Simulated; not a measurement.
# P2C2O: a trial structure relaxed, part 3 of 3

Aim: relax a trial structure of P2C2O and see where it ends.

DFT PBE+D3(BJ), scalar-relativistic, plane waves, PAW. Earlier steps stand in the parts before.

### Step 6. Relaxation on the finer mesh

The end of the coarse run is made exact in the group found at a tolerance of 0.06 Å and reduced to its primitive cell.

input.yaml

```yaml
crystal:
  lattice:
    - [2.8196944321, 0.0, 0.0]
    - [-1.4098472161, 2.4419270091, 0.0]
    - [0.0, 0.0, 8.1529917502]
  atoms:
    - { symbol: P, position: [0.0, 0.0, 0.7117627605] }
    - { symbol: P, position: [0.0, 0.0, 0.2882372395] }
    - { symbol: C, position: [0.0, 0.0, 0.0761330082] }
    - { symbol: C, position: [0.0, 0.0, 0.9238669918] }
    - { symbol: O, position: [0.0, 0.0, 0.5] }
basis:
  ecutwfc: 420
kpoints:
  mp_grid: { grid: [18, 18, 6] }
hamiltonian:
  xc: pbe
  dispersion: d3bj
scf:
  occupations: { method: gaussian, width: 0.1 }
output:
  forces: true
  stress: true
  eigenvalues: true
  write_density: true
  write_potential: true
  elf: true
  volumetric_format: npy
relax:
  adjacent_minimum: "off"
  f_tol: 0.01
  max_steps: 80
  cell: { stress_tol: 0.05 }
```

Run with:

```sh
$ dft run input.yaml --threads 1 --pin off --max-ram 2560MiB --backend cpu --events-out ev --progress --plain --runs-dir out
```

Output:

```text
Warning: RAYON_NUM_THREADS=1 ignored (pool sized by the plan → 1); use --threads N
Engine: dft, aarch64-unknown-linux-gnu
Pseudopotentials: kind: paw
Pseudopotential: P, paw, valence charge 5, recommended cutoff 420 eV (normal), P.paw
Pseudopotential: C, paw, valence charge 4, recommended cutoff 420 eV (normal), C.paw
Pseudopotential: O, paw, valence charge 6, recommended cutoff 420 eV (normal), O.paw
Functional definition: PBE
  parameter kappa = 0.804
  parameter beta = 0.06672455060314922
  exchange = pbe_x(kappa = kappa, mu = beta*pi^2/3)
  correlation = pbe_c(beta = beta)
Crystal: 5 atoms, lattice volume = 56.137 Å³
Basis set: ecut = 420 eV, 1119 PW (Γ), exchange–correlation on 40×40×120 points (8 copies of the dense FFT grid, shifted against one another)
Bands: 17, of which v1, the nominal top of the filled ones, is band 12 counted from 1 (11 counted from 0)
Symmetry: 24 space group operations
Space group: P6/mmm (ITA 191), of the structure as read, at distance tolerance 3.8e-5 Å
k-points: 148 of 1944
Non-local potential: P, projectors of the file, l = 0: 2, l = 1: 2, l = 2: 2
Non-local potential: C, projectors of the file, l = 0: 2, l = 1: 2, l = 2: 1
Non-local potential: O, projectors of the file, l = 0: 2, l = 1: 2, l = 2: 1
PAW form: soft (Blöchl's): semilocal exchange-correlation on the pseudo side does not see the compensation charge
PAW one-centre angular grid: P, 110 points (default); XC on 64 Gauss nodes
PAW one-centre angular grid: C, 110 points (default); XC on 64 Gauss nodes
PAW one-centre angular grid: O, 110 points (default); XC on 64 Gauss nodes
Initial density: superposition of atomic densities (neutral atoms: chi_scale 0, normalization atom), corrected by the library's trained network
Initial wavefunctions: pseudopotential atomic-orbital guess
Functional: x = pbe(κ = 0.804, μ = 0.2195149727645171), c = pbe(β = 0.06672455060314922)
SCF iter   1: F=—  HF=-2575.847930 eV  |F-HF|=—  |Δ(HF+E_count)|=         —  Δρ=1.95e-2  dr2=6.18e-1  ethr=1.77e-3  ⟨swp⟩=7.0  Hψ=16424  notcnv=0
preconditioner: auto → none  [metal: Δε(μ)=0.030 eV  Ē_g=11.096 eV  σ=0.100 eV  W_gap=0.16  n_scr=6 (ndim 8)  ℏωp=24.3 eV  f_vac=0.000  D(μ)=0.99/eV (n_scr^D=4)  sad-step TF]
SCF iter   2: F=—  HF=-2575.808595 eV  |F-HF|=—  |Δ(HF+E_count)|=   3.93e-2  Δρ=1.26e-2  dr2=3.72e-1  ethr=1.77e-3  ⟨swp⟩=1.0  Hψ=3709  notcnv=0  defer=1
SCF iter   3: F=—  HF=-2575.759611 eV  |F-HF|=—  |Δ(HF+E_count)|=   4.90e-2  Δρ=4.71e-3  dr2=2.62e-2  ethr=1.55e-3  ⟨swp⟩=2.2  Hψ=3620  notcnv=0  defer=2
SCF iter   4: F=—  HF=-2575.753771 eV  |F-HF|=—  |Δ(HF+E_count)|=   5.84e-3  Δρ=8.04e-4  dr2=3.99e-4  ethr=1.09e-4  ⟨swp⟩=2.5  Hψ=5071  notcnv=0  defer=120
SCF iter   5: F=—  HF=-2575.753823 eV  |F-HF|=—  |Δ(HF+E_count)|=   5.14e-5  Δρ=1.22e-4  dr2=1.55e-5  ethr=1.66e-6  ⟨swp⟩=2.5  Hψ=4016  notcnv=0  defer=120
SCF iter   6: F=—  HF=-2575.753838 eV  |F-HF|=—  |Δ(HF+E_count)|=   1.54e-5  Δρ=3.48e-5  dr2=5.23e-7  ethr=6.46e-8  ⟨swp⟩=2.3  Hψ=3439  notcnv=0  defer=120
SCF iter   7: F=-2575.753838 eV  HF=-2575.753838 eV  |F-HF|=3.83e-9  |Δ(HF+E_count)|=   1.95e-7  Δρ=3.60e-6  dr2=1.21e-8  ethr=4.17e-10  ⟨swp⟩=15.1  Hψ=21328  notcnv=0
SCF 1 converged in 7 iterations: F = -2575.753838 eV  dr2 = 1.21e-8
relax step   1: F+E_penalty+E_count = -2575.75383822 eV  Δ(F+E_penalty+E_count) = +0.000e0 eV  max|allowed force component| = 1.760e-1 eV/Å  Δτ_max = 0.0000 Å  P = -1.167 GPa  Ω = 56.137 Å³  (7 SCF iters, dr2 threshold 1.00e-7 eV, accepted)
Crystal: 5 atoms, lattice volume = 55.326 Å³
Initial density: handed on by an earlier stage of this run
Initial wavefunctions: those handed on with the density
iter 1 solved again at ethr=4.53e-5 eV; its pass at ethr=3.10e-3 eV (dr2=1.09e-2 eV) is discarded
SCF iter   1: F=—  HF=-2575.759779 eV  |F-HF|=—  |Δ(HF+E_count)|=         —  Δρ=2.04e-3  dr2=1.02e-2  ethr=4.53e-5  ⟨swp⟩=2.0  Hψ=16267  notcnv=0
preconditioner: auto → none  [metal: Δε(μ)=0.024 eV  Ē_g=11.168 eV  σ=0.100 eV  W_gap=0.14  n_scr=6 (ndim 8)  ℏωp=24.5 eV  f_vac=0.000  D(μ)=1.05/eV (n_scr^D=4)]
SCF iter   2: F=—  HF=-2575.758427 eV  |F-HF|=—  |Δ(HF+E_count)|=   1.35e-3  Δρ=8.08e-4  dr2=6.85e-4  ethr=4.24e-5  ⟨swp⟩=1.9  Hψ=3018  notcnv=0
SCF iter   3: F=—  HF=-2575.758321 eV  |F-HF|=—  |Δ(HF+E_count)|=   1.06e-4  Δρ=1.87e-4  dr2=4.05e-5  ethr=2.85e-6  ⟨swp⟩=2.6  Hψ=4078  notcnv=0
SCF iter   4: F=—  HF=-2575.758334 eV  |F-HF|=—  |Δ(HF+E_count)|=   1.29e-5  Δρ=5.05e-5  dr2=8.19e-7  ethr=1.69e-7  ⟨swp⟩=2.3  Hψ=3437  notcnv=0
iter 5 did not close the SCF: its close was put off for the readings that it lacked (scf_convergence_deferred on its scf_iter line)
SCF iter   5: F=-2575.758334 eV  HF=-2575.758334 eV  |F-HF|=1.21e-8  |Δ(HF+E_count)|=   5.17e-7  Δρ=1.14e-5  dr2=3.63e-8  ethr=3.41e-9  ⟨swp⟩=2.2  Hψ=4144  notcnv=0
SCF iter   6: F=-2575.758334 eV  HF=-2575.758334 eV  |F-HF|=6.82e-11  |Δ(HF+E_count)|=   2.24e-8  Δρ=1.48e-6  dr2=9.27e-10  ethr=1.51e-10  ⟨swp⟩=8.8  Hψ=19340  notcnv=0
SCF 2 converged in 6 iterations: F = -2575.758334 eV  dr2 = 9.27e-10
relax step   2: F+E_penalty+E_count = -2575.75833435 eV  Δ(F+E_penalty+E_count) = -4.496e-3 eV  max|allowed force component| = 1.679e-1 eV/Å  Δτ_max = 0.0021 Å  P = -0.303 GPa  Ω = 55.326 Å³  energy of the carried Pulay correction = +2.112e-3 eV  (6 SCF iters, dr2 threshold 5.00e-7 eV, accepted)
Crystal: 5 atoms, lattice volume = 55.364 Å³
iter 1 solved again at ethr=3.16e-6 eV; its pass at ethr=3.10e-3 eV (dr2=7.58e-4 eV) is discarded
SCF iter   1: F=—  HF=-2575.759947 eV  |F-HF|=—  |Δ(HF+E_count)|=         —  Δρ=1.31e-3  dr2=7.38e-4  ethr=3.16e-6  ⟨swp⟩=2.9  Hψ=17678  notcnv=0
preconditioner: auto → none  [metal: Δε(μ)=0.020 eV  Ē_g=11.207 eV  σ=0.100 eV  W_gap=0.11  n_scr=6 (ndim 8)  ℏωp=24.4 eV  f_vac=0.000  D(μ)=1.05/eV (n_scr^D=4)]
SCF iter   2: F=—  HF=-2575.759710 eV  |F-HF|=—  |Δ(HF+E_count)|=   2.37e-4  Δρ=4.46e-4  dr2=5.53e-5  ethr=3.08e-6  ⟨swp⟩=2.0  Hψ=4207  notcnv=0
SCF iter   3: F=—  HF=-2575.759721 eV  |F-HF|=—  |Δ(HF+E_count)|=   1.08e-5  Δρ=1.59e-4  dr2=5.54e-6  ethr=2.30e-7  ⟨swp⟩=1.9  Hψ=4070  notcnv=0
iter 4 did not close the SCF: its close was put off for the readings that it lacked (scf_convergence_deferred on its scf_iter line)
SCF iter   4: F=-2575.759722 eV  HF=-2575.759722 eV  |F-HF|=1.35e-8  |Δ(HF+E_count)|=   7.92e-7  Δρ=1.99e-5  dr2=1.33e-7  ethr=2.31e-8  ⟨swp⟩=2.9  Hψ=4040  notcnv=0
iter 5 did not close the SCF: its close was put off for the readings that it lacked (scf_convergence_deferred on its scf_iter line)
SCF iter   5: F=-2575.759722 eV  HF=-2575.759722 eV  |F-HF|=7.00e-11  |Δ(HF+E_count)|=   5.77e-8  Δρ=2.20e-6  dr2=1.43e-9  ethr=5.56e-10  ⟨swp⟩=2.7  Hψ=3933  notcnv=0
SCF iter   6: F=-2575.759722 eV  HF=-2575.759722 eV  |F-HF|=2.41e-11  |Δ(HF+E_count)|=  4.93e-10  Δρ=3.69e-7  dr2=7.14e-11  ethr=5.95e-12  ⟨swp⟩=7.6  Hψ=17910  notcnv=0
the search or the solves at the SCF's close seem to have found levels that the self-consistency loop had missed (the run counts 1). By its estimate they hold under 1e-12 electrons; where the run keeps them, the occupations were computed again with them
SCF 3 converged in 6 iterations: F = -2575.759722 eV  dr2 = 7.14e-11
relax step   3: F+E_penalty+E_count = -2575.75972172 eV  Δ(F+E_penalty+E_count) = -1.387e-3 eV  max|allowed force component| = 2.947e-2 eV/Å  Δτ_max = 0.0057 Å  P = +0.148 GPa  Ω = 55.364 Å³  energy of the carried Pulay correction = +2.012e-3 eV  (6 SCF iters, dr2 threshold 5.00e-7 eV, accepted)
[... 13 lines left out ...]
relax step   4: F+E_penalty+E_count = -2575.75977465 eV  Δ(F+E_penalty+E_count) = -5.293e-5 eV  max|allowed force component| = 1.243e-2 eV/Å  Δτ_max = 0.0012 Å  P = +0.017 GPa  Ω = 55.383 Å³  energy of the carried Pulay correction = +1.961e-3 eV  (6 SCF iters, dr2 threshold 5.00e-7 eV, accepted)
[... 13 lines left out ...]
relax step   5: F+E_penalty+E_count = -2575.75977846 eV  Δ(F+E_penalty+E_count) = -3.806e-6 eV  max|allowed force component| = 7.575e-3 eV/Å  Δτ_max = 0.0001 Å  P = +0.012 GPa  Ω = 55.382 Å³  energy of the carried Pulay correction = +1.963e-3 eV  (6 SCF iters, accepted)
[... 10 lines left out ...]
relax step   6: F+E_penalty+E_count = -2575.75786995 eV  Δ(F+E_penalty+E_count) = +1.909e-3 eV  max|allowed force component| = 6.989e-3 eV/Å  Δτ_max = 0.0000 Å  P = -0.048 GPa  Ω = 55.382 Å³  stress off target by 9.24e-2 GPa  SCF on the basis re-selected at this cell (its energy is not comparable with the rows above)  (6 SCF iters)
[... 13 lines left out ...]
relax step   7: F+E_penalty+E_count = -2575.75792110 eV  Δ(F+E_penalty+E_count) = -5.115e-5 eV  max|allowed force component| = 2.499e-2 eV/Å  Δτ_max = 0.0002 Å  P = +0.033 GPa  Ω = 55.362 Å³  energy of the carried Pulay correction = +5.414e-5 eV  (6 SCF iters, rejected (line search))
[... 10 lines left out ...]
relax step   8: F+E_penalty+E_count = -2575.75790142 eV  Δ(F+E_penalty+E_count) = -3.147e-5 eV  max|allowed force component| = 1.014e-3 eV/Å  Δτ_max = 0.0001 Å  P = -0.019 GPa  Ω = 55.372 Å³  energy of the carried Pulay correction = +2.813e-5 eV  (6 SCF iters, accepted)
iter 1 solved again at ethr=3.45e-7 eV; its pass at ethr=3.10e-3 eV (dr2=8.27e-5 eV) is discarded
SCF iter   1: F=—  HF=-2575.757866 eV  |F-HF|=—  |Δ(HF+E_count)|=         —  Δρ=1.55e-6  dr2=6.23e-10  ethr=3.45e-7  ⟨swp⟩=3.5  Hψ=23771  notcnv=0
eigensolver tolerance schedule: the retry pair's looser diagonalisation over-reported the residual by 132704.81 of it (diagonalisation noise at an unbounded share of the residual, at the tolerance the schedule requests for it); recorded, not acted on — ethr = c·dr2/N_el stays at c = 1.0e-1
preconditioner: auto → none  [metal: Δε(μ)=0.015 eV  Ē_g=11.201 eV  σ=0.100 eV  W_gap=0.09  n_scr=6 (ndim 8)  ℏωp=24.4 eV  f_vac=0.000  D(μ)=1.05/eV (n_scr^D=4)]
SCF iter   2: F=—  HF=-2575.757881 eV  |F-HF|=—  |Δ(HF+E_count)|=   1.50e-5  Δρ=8.12e-7  dr2=2.38e-10  ethr=2.60e-12  ⟨swp⟩=4.5  Hψ=7318  notcnv=0
SCF iter   3: F=—  HF=-2575.757881 eV  |F-HF|=—  |Δ(HF+E_count)|=  1.50e-11  Δρ=5.29e-7  dr2=8.59e-11  ethr=1.00e-12  ⟨swp⟩=1.0  Hψ=2517  notcnv=0
iter 4 did not close the SCF: its close was put off for the readings that it lacked (scf_convergence_deferred on its scf_iter line)
SCF iter   4: F=-2575.757881 eV  HF=-2575.757881 eV  |F-HF|=1.82e-12  |Δ(HF+E_count)|=  1.64e-11  Δρ=6.17e-8  dr2=2.59e-12  ethr=1.00e-12  ⟨swp⟩=1.9  Hψ=3634  notcnv=0
iter 5 did not close the SCF: its close was put off for the readings that it lacked (scf_convergence_deferred on its scf_iter line)
SCF iter   5: F=-2575.757881 eV  HF=-2575.757881 eV  |F-HF|=9.09e-13  |Δ(HF+E_count)|=  9.09e-13  Δρ=5.99e-8  dr2=1.48e-12  ethr=1.00e-12  ⟨swp⟩=1.0  Hψ=2522  notcnv=0
iter 6 did not close the SCF: its close was put off for the readings that it lacked (scf_convergence_deferred on its scf_iter line)
SCF iter   6: F=-2575.757881 eV  HF=-2575.757881 eV  |F-HF|=4.55e-13  |Δ(HF+E_count)|=  9.09e-13  Δρ=2.50e-8  dr2=2.56e-13  ethr=1.00e-12  ⟨swp⟩=1.1  Hψ=2530  notcnv=0
iter 7 did not close the SCF: its close was put off for the readings that it lacked (scf_convergence_deferred on its scf_iter line)
SCF iter   7: F=-2575.757881 eV  HF=-2575.757881 eV  |F-HF|=9.09e-13  |Δ(HF+E_count)|=  9.09e-13  Δρ=1.06e-8  dr2=4.25e-14  ethr=1.00e-12  ⟨swp⟩=1.1  Hψ=2531  notcnv=0
SCF iter   8: F=-2575.757881 eV  HF=-2575.757881 eV  |F-HF|=4.55e-13  |Δ(HF+E_count)|=  4.55e-13  Δρ=4.83e-9  dr2=8.11e-15  ethr=1.00e-12  ⟨swp⟩=5.3  Hψ=11828  notcnv=0
SCF 9 converged in 8 iterations: F = -2575.757881 eV  dr2 = 8.11e-15
relax step   9: F+E_penalty+E_count = -2575.75788075 eV  Δ(F+E_penalty+E_count) = +2.066e-5 eV  max|allowed force component| = 1.013e-3 eV/Å  Δτ_max = 0.0000 Å  P = -0.019 GPa  Ω = 55.372 Å³  stress off target by 1.95e-2 GPa  SCF on the basis re-selected at this cell (its energy is not comparable with the rows above)  (8 SCF iters)
basis re-selected at this cell: Δ(F+E_penalty+E_count) = +2.066e-5 eV, ΔP = -0.000 GPa vs the last step (what re-selecting the basis moved, of the pressure what is left beyond the Pulay correction that the steps carried, after the strain that the cell walked since its last selection, with what the two solves' SCF thresholds leave and, on support functions, any second-order correction that the steps lacked; it is no measure of the basis error at this ecutwfc). This SCF's stress stands 1.95e-2 GPa from its target on what of the cell is left free (relax.cell.stress_tol is 5.00e-2 GPa) and its largest allowed force component is 1.01e-3 eV/Å (relax.f_tol is 1.00e-2 eV/Å): within both
SCF converged after 8 iterations
Free energy (F): -2575.757881 eV
Harris-Foulkes:  -2575.757881 eV  (|F-HF|=4.55e-13)
Internal energy: -2575.752621 eV  (E = F + TS)
E sigma→0 (E₀):  -2575.755251 eV
Entropy (-TS):   -0.005260 eV (-1.052 meV/atom)
Fermi energy:    8.205370 eV
--- Per-component energies (eV) ---
  E_band       = 15.777505
  E_kinetic    = 497.177449
  E_local      = -685.632384  (includes V_loc(G=0)·N_el)
  E_nonlocal   = 168.876361
  E_hartree    = 215.823780
  E_xc         = -291.504302
  E_vxc        = -333.101025  (∫ρ·V_xc dr)
  E_paw        = -1494.224480  (= ΣΔE_a)
  E_vpaw       = -63.192864  (= ΣTr[D̂ρ^β])
  E_aug_tail   = 0.002408  (compensation charges beyond the density's cutoff)
  E_ewald      = -984.895385
  E_disp       = -1.376067  (pairwise vdW)
  E_smearing   = -0.005260  (= −TS)
  E_closure    = 0.000000  (closes the sum)
  Σ components = -2575.757881   (vs F -2575.757881, Δ=0.00e0)
--- Forces (eV/Å), atoms counted from 1 ---
  atom   1  P      0.00000000    -0.00000000    -0.00101315
  atom   2  P      0.00000000     0.00000000     0.00101315
  atom   3  C      0.00000000     0.00000000     0.00000140
  atom   4  C      0.00000000     0.00000000    -0.00000140
  atom   5  O      0.00000000     0.00000000     0.00000000
  max |Σ_I F_I| component: 9.25e-18 eV/Å
--- Stress (GPa, compression-positive) ---
       -0.019296       0.000000       0.000000
        0.000000      -0.019296       0.000000
        0.000000       0.000000      -0.019521
  P = ⅓ Tr σ = -0.0194 GPa (-0.194 kbar)
--- Band table (eV; the first three rows and the last of 148) ---
  k-point 0: bands = ["-12.7544", "-7.8062", "-6.9347", "-3.5212", "-2.1069", "3.9998", "5.6913", "5.6913", "5.6968", "7.9870", "7.9870", "12.0916", "12.0916", "14.9098", "14.9098", "16.2202", "16.6974"]
  k-point 1: bands = ["-12.7536", "-7.9192", "-6.6983", "-3.9698", "-1.6576", "3.5876", "5.6929", "5.6929", "6.0270", "7.9782", "7.9782", "12.1714", "12.1714", "14.6575", "14.6575", "15.8733", "16.9337"]
  k-point 2: bands = ["-12.7520", "-8.0736", "-6.1807", "-4.7234", "-0.9685", "2.9049", "5.6963", "5.6963", "6.4986", "7.9609", "7.9609", "12.3622", "12.3622", "14.2156", "14.2156", "15.4164", "17.3181"]
  k-point 147: bands = ["-11.6258", "-5.4199", "-2.7900", "-2.3434", "0.6351", "2.1112", "2.1112", "2.7916", "2.7916", "5.9622", "5.9622", "6.3613", "6.3613", "7.0042", "10.7699", "12.4740", "12.4740"]
--- Relaxed structure (7 steps of the walk, 6 accepted, 2 SCFs on fresh bases) ---
  F+E_penalty+E_count = -2575.75788075 eV   max|allowed force component| = 1.013e-3 eV/Å   (the final SCF, on the basis selected at the relaxed cell)
  cell:  # Å, volume = 55.3716 Å³
    - [2.8041234495784226, 2.8708064607697308e-11, 0.0]
    - [-1.4020617248140734, 2.4284421426682123, 0.0]
    - [0.0, 0.0, 8.131344696610737]
  atoms:
    - { symbol: P, position: [-4.1817730286267987e-35, 1.227197586884735e-36, 0.710926154507386] }
    - { symbol: P, position: [-4.410169195599286e-35, -6.726480489227485e-37, 0.2890738454926141] }
    - { symbol: C, position: [-7.947067261983991e-35, -2.6187061372960713e-37, 0.07637882620745601] }
    - { symbol: C, position: [-7.726741828075633e-35, 7.650729731819056e-37, 0.923621173792544] }
    - { symbol: O, position: [2.426575131428571e-34, -1.057751897414285e-36, 0.5] }
```

Wall time 2.8 min (1 thread of Arm Neoverse N1, shared host); peak memory 0.41 GiB.

Relaxation path:

```csv
step,energy from step 1 (eV/cell),largest force component (eV/Å),pressure (GPa),volume (Å³)
1,0.0000,0.1760,-1.17,56.14
2,-0.0045,0.1679,-0.30,55.33
3,-0.0059,0.0295,0.15,55.36
4,-0.0059,0.0124,0.02,55.38
5,-0.0059,0.0076,0.01,55.38
6,-0.0040,0.0070,-0.05,55.38
7,-0.0041,0.0250,0.03,55.36
8,-0.0041,0.0010,-0.02,55.37
9,-0.0040,0.0010,-0.02,55.37
```

Step 1 is the start. Steps 6, 9 each repeat the geometry before them on a plane-wave basis chosen anew, so the energy can jump there without any move. Step 7 was tried and not accepted.

|  | before | after | change |
| --- | --- | --- | --- |
| a (Å) | 2.820 | 2.804 | -0.6 % |
| b (Å) | 2.820 | 2.804 | -0.6 % |
| c (Å) | 8.153 | 8.131 | -0.3 % |
| volume (Å³/atom) | 11.23 | 11.07 | -1.4 % |
| shortest distance (Å) | 1.241 | 1.242 | +0.1 % |
| space group (0.01 Å) | P6/mmm | P6/mmm | same |

The run keeps the 24 symmetry operations of the start, so it could not have lowered the symmetry.

Density in a lattice plane of the grid's cell (edges 2.80 and 8.13 Å, at 0.000 of the third edge), which holds P and C and O.

Values in e/Å³, 12 rows by 6 columns:
```
1.84 1.28 0.32 0.11 0.32 1.28
1.44 0.85 0.25 0.12 0.25 0.85
0.32 0.58 0.41 0.24 0.41 0.58
0.35 0.59 0.40 0.23 0.40 0.59
1.68 0.88 0.21 0.09 0.21 0.88
7.38 3.53 0.36 0.09 0.36 3.53
1.68 0.88 0.21 0.09 0.21 0.88
0.35 0.59 0.40 0.23 0.40 0.59
0.32 0.58 0.41 0.24 0.41 0.58
1.44 0.85 0.25 0.12 0.25 0.85
1.84 1.28 0.32 0.11 0.32 1.28
2.68 1.41 0.32 0.11 0.32 1.41
```
Columns run along the first of these edges and rows up along the second, over one cell in 6 and 12 even steps from the bottom left corner. Atoms in the plane (fractional): P at (1.00, 0.71), P at (1.00, 0.29), C at (1.00, 0.08), C at (1.00, 0.92), O at (0.00, 0.50).

ELF in the same plane.

Ten even steps from '0' (0.01) to '9' (0.90):
```
25740475
15740475
99730379
98631368
02764672
00885880
35753575
76410146
78720278
38940498
78720278
76410146
35753575
00885880
02764672
98631368
99730379
15740475
25740475
99840489
```
Columns run along the first of these edges and rows up along the second, over one cell in 8 and 20 even steps from the bottom left corner. Atoms in the plane (fractional): P at (1.00, 0.71), P at (1.00, 0.29), C at (1.00, 0.08), C at (1.00, 0.92), O at (0.00, 0.50).

Both are smooth fields of the valence electrons: close to the nuclei they are not physical.

Outside the cores ELF peaks at 0.90 on the C–P line, 0.6 Å from C; 0.88 between the atoms, 0.7 Å from C.

### Step 7. Outcome

What follows sums up all 3 parts. Changes of volume or cell count from the first structure of part 1.

| quantity | value |
| --- | --- |
| symmetry at the end (tolerance 0.05 Å) | space group P6/mmm (No. 191) |
| conventional cell | a = 2.804 Å, b = 2.804 Å, c = 8.131 Å, α = 90.00°, β = 90.00°, γ = 120.00° |
| volume | 11.07 Å³/atom |
| energy over the elements (uncorrected; H, N, O, F and Cl as molecules), black P | +0.69 eV/atom |
| gap on the mesh | none (metal) |

The space group P6/mmm (No. 191) is kept, and the volume per atom shrinks by 35.7 % from the first guess. With a positive formation energy it can't be a ground state. No finished test with a distortion of lower symmetry is shown, so the end may be a saddle point. A spin-polarised run here lost its starting moments, which speaks against magnetism, though one start doesn't rule it out. Where forces pass 15 eV/Å atoms stand far too close, the PAW spheres overlap strongly and those numbers are rough. Other magnetic orders were not searched.
